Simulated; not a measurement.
# SnGeTe3: the cost of one run

Program: an electronic-structure code. Level of theory: DFT PBE, scalar-relativistic, plane waves, PAW. These are calculated values, not measurements.

**1. Starting point**

It takes space group R32 (No. 155, trigonal). The conventional cell has a = 7.492 Å, b = 7.492 Å, c = 8.934 Å, α = 90.00°, β = 90.00°, γ = 120.00°. Sn (site symmetry 32) is surrounded by 3 Te at 3.16 Å. Ge (site symmetry 32) is surrounded by 6 Te at 2.69 Å. Te (site symmetry 2) has 2 Ge at 2.69 Å and 1 Sn at 3.16 Å in its first shell of neighbours.

As a file:

```cif
data_structure
_symmetry_space_group_name_H-M 'R32:H'
_symmetry_Int_Tables_number 155
_cell_length_a 7.4918
_cell_length_b 7.4918
_cell_length_c 8.9345
_cell_angle_alpha 90.000
_cell_angle_beta 90.000
_cell_angle_gamma 120.000
_cell_volume 434.28
loop_
_atom_site_label
_atom_site_type_symbol
_atom_site_symmetry_multiplicity
_atom_site_Wyckoff_symbol
_atom_site_fract_x
_atom_site_fract_y
_atom_site_fract_z
_atom_site_occupancy
Sn1 Sn 3 b 0.00000 0.00000 0.50000 1
Ge1 Ge 3 a 0.00000 0.00000 0.00000 1
Te1 Te 9 e 0.57803 0.57803 0.50000 1
```

The cell is invented: species swapped into a database cell of Ag3SI (R32, No. 155), with Te on the Ag sites, Ge on the S sites and Sn on the I sites. Lengths come from tabulated atomic sizes and are only a guess.

**2. Probe: one point on a coarse mesh**

Contents of input.yaml:

```yaml
crystal:
  lattice:
    - [3.74589478, 2.16269336, 2.97815298]
    - [-3.74589478, 2.16269336, 2.97815298]
    - [0.0, -4.32538671, 2.97815298]
  atoms:
    - { symbol: Sn, position: [0.5, 0.5, 0.5] }
    - { symbol: Ge, position: [0.0, 0.0, 0.0] }
    - { symbol: Te, position: [0.07803399, 0.5, 0.92196601] }
    - { symbol: Te, position: [0.92196601, 0.07803399, 0.5] }
    - { symbol: Te, position: [0.5, 0.92196601, 0.07803399] }
basis:
  ecutwfc: 420
kpoints:
  mp_grid: { grid: [3, 3, 3] }
hamiltonian:
  xc: pbe
scf:
  occupations: { method: gaussian, width: 0.1 }
  lower_state_search: "off"
output:
  forces: true
  stress: true
  eigenvalues: true
```

On the command line:

```console
dft run input.yaml --threads 1 --pin off --max-ram 2560MiB --backend cpu --events-out ev --progress --plain --runs-dir out
```

What time and memory should one allow on 1 thread of Intel Xeon at 2.50GHz (Skylake/Cascade Lake), shared host?

About 6.7 s, with a peak of 0.39 GiB.
